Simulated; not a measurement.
# FH₅OSSi₂, SMILES O[SiH](F)S[SiH3]: a ladder of methods at one geometry

Computed with an electronic-structure code, Python API.

`fh5ossi2.py`
```python
"""FH5OSSi2 at several levels of theory."""

from pathlib import Path
import logging
import sys

import dft as az
import numpy as np

logging.basicConfig(stream=sys.stdout, format="[%(levelname)s] %(message)s")
log = logging.getLogger("calc")
log.setLevel(logging.INFO)

geometry_ang = [
    ("O", (-0.9799, 0.9743, 2.3405)),
    ("Si", (-0.0745, 0.306, 1.1825)),
    ("F", (0.0429, -1.2334, 1.5558)),
    ("S", (-1.0642, 0.4781, -0.6419)),
    ("Si", (0.4331, -0.4372, -1.7841)),
    ("H", (-1.9513, 0.7411, 2.3)),
    ("H", (1.2747, 0.9781, 1.1274)),
    ("H", (0.077, -0.4112, -3.2031)),
    ("H", (0.6486, -1.8123, -1.2857)),
    ("H", (1.6766, 0.3653, -1.5885)),
]
molecule = az.Crystal.molecule()
for symbol, xyz in geometry_ang:
    molecule = molecule.atom(symbol, xyz)

job = molecule.calculation().basis(gaussian="cc-pVDZ")

log.info("functional    E (Ha)        dipole (D)   HOMO (eV)  LUMO (eV)")
for name in ["pbe", "pbe0", "lc_wpbe", "b3lyp", "lda"]:
    summary = job.functional(name).forces().orbitals().run(runs_dir="runs").report
    lines = Path(summary["orbitals_path"]).read_text().splitlines()
    field_of = lambda key: [line.split("=")[1].strip() for line in lines if line.startswith(key)]
    orbitals = [(27.211386 * float(e), s, float(n)) for e, s, n in zip(field_of("Ene="), field_of("Spin="), field_of("Occup="))]
    homo = max(e for e, _, n in orbitals if n > 0.5)
    lumo = min(e for e, _, n in orbitals if n < 0.5)
    dipole = 4.803205 * np.linalg.norm(summary["charge_distribution"]["dipole_moment_e_ang"])
    log.info(f"{name:10s} {summary['free_energy_ev'] / 27.211386246:14.6f} {dipole:9.3f} {homo:11.3f} {lumo:10.3f}")
```

Running `python fh5ossi2.py` prints:
```text
[INFO] functional    E (Ha)        dipole (D)   HOMO (eV)  LUMO (eV)
[INFO] pbe          -1154.728617     0.813      -6.471     -0.702
[INFO] pbe0         -1154.830603     0.907      -7.764      0.149
[INFO] lc_wpbe      -1154.991002     0.881     -10.454      2.417
[INFO] b3lyp        -1155.440507     0.922      -7.453      0.003
[INFO] lda          -1150.480510     0.856      -6.532     -0.908
```

Notes:
- Total energies depend on the basis set; only differences at equal settings carry meaning.
- The geometry is a force-field or estimated start, not a minimum of this method, and the basis set is short of its limit. A lower total doesn't mark the better method: functionals have no common bound, and MP2 and coupled cluster aren't variational.
- b3lyp holds the VWN-RPA fit, as in Gaussian; the form of ORCA and Turbomole is b3lyp5.
- Levels such as HOMO and LUMO are orbital energies: with these approximate functionals they aren't the ionisation energy and electron affinity, and their gap isn't the fundamental gap.
- For Al to Cl the sets with a tight d function, cc-pV(X+d)Z, are usual.
- Timing: 23 s on 1 thread of Arm Neoverse V2 (shared host), peak memory 0.31 GiB.
